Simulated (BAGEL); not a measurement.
**SiCl2OF (SMILES [O][Si](F)(Cl)Cl) at UHF/cc-pVDZ (density fitting with qzvpp-jkfit)**

What is the vertical ionisation energy of SiCl2OF at UHF/cc-pVDZ (density fitting with qzvpp-jkfit)? 

The calculation is run with BAGEL 1.2.2.

5 further runs of the same task are left out: 4 that didn't finish, 1 set aside as unsound or not needed.

### Step 1. Starting point

SiCl2OF: 5 atoms, total charge 0, spin state doublet. SMILES: `[O][Si](F)(Cl)Cl`. The shape is that of a PBE0-D4/def2-TZVP optimisation.

Bond lengths: O1–Si2 1.643 Å, Si2–F3 1.574 Å, Si2–Cl4 2.012 Å, Si2–Cl5 2.011 Å. Angles: O1–Si2–F3 113.3°, O1–Si2–Cl4 105.6°, O1–Si2–Cl5 107.2°, F3–Si2–Cl4 108.3°, F3–Si2–Cl5 107.9°, Cl4–Si2–Cl5 114.8°.

### Step 2. The energy at UHF/cc-pVDZ (density fitting with qzvpp-jkfit)

job.json

```json
{ "bagel" : [

{
  "title" : "molecule",
  "basis" : "cc-pvdz.json",
  "df_basis" : "qzvpp-jkfit",
  "angstrom" : true,
  "geometry" : [
    { "atom" : "O", "xyz" : [       1.205200,      -1.120900,       0.351000 ] },
    { "atom" : "Si", "xyz" : [       0.002000,      -0.037300,       0.071900 ] },
    { "atom" : "F", "xyz" : [      -0.944500,       0.175500,       1.311100 ] },
    { "atom" : "Cl", "xyz" : [      -1.088600,      -0.815800,      -1.428500 ] },
    { "atom" : "Cl", "xyz" : [       0.875700,       1.725000,      -0.347000 ] }
  ]
},

{ "title" : "uhf", "nopen" : 1 },

{ "title" : "print", "file" : "orbitals.molden", "orbitals" : true }

]}
```

The basis set cc-pVDZ is read from a file made from the Basis Set Exchange's data (not shown).

Launch:

```bash
BAGEL_NUM_THREADS=1 BAGEL job.json > job.out
```

What it wrote (excerpt; [...] marks lines left out):

```text
* using 1 threads per process

  ===============================================================
  ===============================================================

  *** Geometry ***

  { "atom" : "O", "xyz" : [      2.277498,     -2.118194,      0.663294 ] },
  { "atom" : "Si", "xyz" : [      0.003779,     -0.070487,      0.135871 ] },
  { "atom" : "F", "xyz" : [     -1.784846,      0.331647,      2.477620 ] },
  { "atom" : "Cl", "xyz" : [     -2.057156,     -1.541639,     -2.699474 ] },
  { "atom" : "Cl", "xyz" : [      1.654833,      3.259778,     -0.655735 ] },

  Number of auxiliary basis functions:      538

  Since a DF basis is specified, we compute 2- and 3-index integrals:
    o Being stored without compression. Storage requirement is 0.029 GB

  Number of basis functions:       82
  Number of electrons      :       65

    * METHOD: MOLECULE                             0.26

  *** Open-shell HF ***

  === Nuclear Repulsion ===
   367.6226267336

      * DIIS with orbital gradients will be used.

  === UHF iteration (cc-pvdz.json) ===
      0      -1381.87244102          0.03620031           0.25
      1      -1381.89941867          0.04366078           0.24
      2      -1381.92734890          0.03755953           0.24
      3      -1382.36024502          0.00654994           0.20
      4      -1382.38783966          0.00283128           0.21
      5      -1382.39340770          0.00115954           0.24
      6      -1382.39437242          0.00033335           0.24
      7      -1382.39446102          0.00011183           0.24
      8      -1382.39448119          0.00003513           0.18
      9      -1382.39448815          0.00002065           0.23
     10      -1382.39449029          0.00001543           0.24
     11      -1382.39449103          0.00001233           0.24
     12      -1382.39449124          0.00000905           0.24
     13      -1382.39449159          0.00000795           0.17
     14      -1382.39449185          0.00000755           0.25
     15      -1382.39449199          0.00000736           0.25
     16      -1382.39449211          0.00000722           0.25
     17      -1382.39449230          0.00000697           0.22
     18      -1382.39449315          0.00000580           0.20
     19      -1382.39449401          0.00000447           0.25
     20      -1382.39449451          0.00000356           0.25
     21      -1382.39449477          0.00000282           0.25
     22      -1382.39449487          0.00000213           0.21
     23      -1382.39449490          0.00000151           0.22
     24      -1382.39449492          0.00000086           0.25
     25      -1382.39449493          0.00000051           0.24
     26      -1382.39449493          0.00000044           0.21
[... 9 lines of this table left out ...]
     36      -1382.39449494          0.00000005           0.23
     37      -1382.39449494          0.00000004           0.18
     38      -1382.39449494          0.00000003           0.24
     39      -1382.39449494          0.00000003           0.24
     40      -1382.39449494          0.00000002           0.24
     41      -1382.39449494          0.00000002           0.21
     42      -1382.39449494          0.00000002           0.21
     43      -1382.39449494          0.00000002           0.24
     44      -1382.39449494          0.00000002           0.25
     45      -1382.39449494          0.00000002           0.25
     46      -1382.39449494          0.00000001           0.19
     47      -1382.39449494          0.00000001           0.23
     48      -1382.39449494          0.00000001           0.25
    * SCF iteration converged.

    * S^2 (UHF) is 0.7552

    * Permanent dipole moment:
           (    0.025016,    -0.126854,     0.194193) a.u.

    * METHOD: UHF                                 11.40

    * METHOD: PRINT                                0.01

  ===============================================================
```

Run time: 12 s. Hardware: 1 thread of Arm Neoverse V2, shared host; peak memory 0.13 GiB.

### Step 3. The singlet cation, same level

input.json

```json
{ "bagel" : [

{
  "title" : "molecule",
  "basis" : "cc-pvdz.json",
  "df_basis" : "qzvpp-jkfit",
  "angstrom" : true,
  "geometry" : [
    { "atom" : "O", "xyz" : [       1.205200,      -1.120900,       0.351000 ] },
    { "atom" : "Si", "xyz" : [       0.002000,      -0.037300,       0.071900 ] },
    { "atom" : "F", "xyz" : [      -0.944500,       0.175500,       1.311100 ] },
    { "atom" : "Cl", "xyz" : [      -1.088600,      -0.815800,      -1.428500 ] },
    { "atom" : "Cl", "xyz" : [       0.875700,       1.725000,      -0.347000 ] }
  ]
},

{ "title" : "hf", "charge" : 1 },

{ "title" : "print", "file" : "orbitals.molden", "orbitals" : true }

]}
```

The basis set cc-pVDZ is read from a file made from the Basis Set Exchange's data (not shown).

Launch:

```bash
BAGEL_NUM_THREADS=1 BAGEL input.json > input.out
```

What it wrote:

```text
* using 1 threads per process

  ===============================================================
  ===============================================================

  *** Geometry ***

  { "atom" : "O", "xyz" : [      2.277498,     -2.118194,      0.663294 ] },
  { "atom" : "Si", "xyz" : [      0.003779,     -0.070487,      0.135871 ] },
  { "atom" : "F", "xyz" : [     -1.784846,      0.331647,      2.477620 ] },
  { "atom" : "Cl", "xyz" : [     -2.057156,     -1.541639,     -2.699474 ] },
  { "atom" : "Cl", "xyz" : [      1.654833,      3.259778,     -0.655735 ] },

  Number of auxiliary basis functions:      538

  Since a DF basis is specified, we compute 2- and 3-index integrals:
    o Being stored without compression. Storage requirement is 0.029 GB

  Number of basis functions:       82
  Number of electrons      :       65

    * METHOD: MOLECULE                             0.28

  *** RHF ***

  === Nuclear Repulsion ===
   367.6226267336

      * DIIS with orbital gradients will be used.

  === RHF iteration (cc-pvdz.json) ===
      0      -1381.31280935          0.02094224           0.13
      1      -1380.94338510          0.03146510           0.09
      2      -1381.79277194          0.00493248           0.09
      3      -1381.82067230          0.00391322           0.12
      4      -1381.83422185          0.00232649           0.13
      5      -1381.84672944          0.00100704           0.13
      6      -1381.85192189          0.00037633           0.13
      7      -1381.85265925          0.00023894           0.12
      8      -1381.85271316          0.00010783           0.13
      9      -1381.85275331          0.00003410           0.12
     10      -1381.85275840          0.00001861           0.11
     11      -1381.85275989          0.00001184           0.09
     12      -1381.85276042          0.00000859           0.11
     13      -1381.85276069          0.00000803           0.12
     14      -1381.85276101          0.00000764           0.13
     15      -1381.85276150          0.00000717           0.13
     16      -1381.85276245          0.00000621           0.13
     17      -1381.85276358          0.00000493           0.13
     18      -1381.85276422          0.00000383           0.13
     19      -1381.85276458          0.00000275           0.12
     20      -1381.85276472          0.00000181           0.09
     21      -1381.85276477          0.00000129           0.09
     22      -1381.85276478          0.00000102           0.12
     23      -1381.85276479          0.00000076           0.12
     24      -1381.85276479          0.00000055           0.12
     25      -1381.85276479          0.00000047           0.12
     26      -1381.85276479          0.00000044           0.12
     27      -1381.85276479          0.00000042           0.12
     28      -1381.85276479          0.00000040           0.12
     29      -1381.85276479          0.00000035           0.12
     30      -1381.85276480          0.00000029           0.09
     31      -1381.85276480          0.00000025           0.09
     32      -1381.85276480          0.00000020           0.12
     33      -1381.85276480          0.00000016           0.12
     34      -1381.85276480          0.00000012           0.12
     35      -1381.85276480          0.00000009           0.12
     36      -1381.85276480          0.00000007           0.12
     37      -1381.85276480          0.00000006           0.12
     38      -1381.85276480          0.00000005           0.12
     39      -1381.85276480          0.00000005           0.10
     40      -1381.85276480          0.00000005           0.08
     41      -1381.85276480          0.00000005           0.12
     42      -1381.85276480          0.00000004           0.12
     43      -1381.85276480          0.00000004           0.13
     44      -1381.85276480          0.00000003           0.13
     45      -1381.85276480          0.00000002           0.13
     46      -1381.85276480          0.00000002           0.13
     47      -1381.85276480          0.00000001           0.12
     48      -1381.85276480          0.00000001           0.11
    * SCF iteration converged.

    * Permanent dipole moment:
           (   -0.912315,     0.729221,     0.156509) a.u.

    * METHOD: HF                                   5.94

    * METHOD: PRINT                                0.01

  ===============================================================
```

Run time: 6.6 s. Hardware: 1 thread of Arm Neoverse V2, shared host; peak memory 0.13 GiB.

### Step 4. Outcome

At UHF/cc-pVDZ (density fitting with qzvpp-jkfit):

| quantity | value |
| --- | --- |
| doublet SiCl2OF: total energy | -1382.39449 Eh |
| doublet SiCl2OF: dipole moment | 0.59 D |
| doublet SiCl2OF: ⟨S²⟩ | 0.755 |
| singlet cation: total energy | -1381.85276 Eh |
| singlet cation: HOMO energy | -19.26 eV |
| singlet cation: LUMO energy | -11.80 eV |
| singlet cation: HOMO–LUMO gap | 7.46 eV |
| vertical ionisation energy (to the singlet cation) | 14.741 eV |

**Reading.** Removing an electron at fixed nuclei costs 14.74 eV (340 kcal/mol). Only the singlet of the ionised species was computed; a triplet could lie lower.
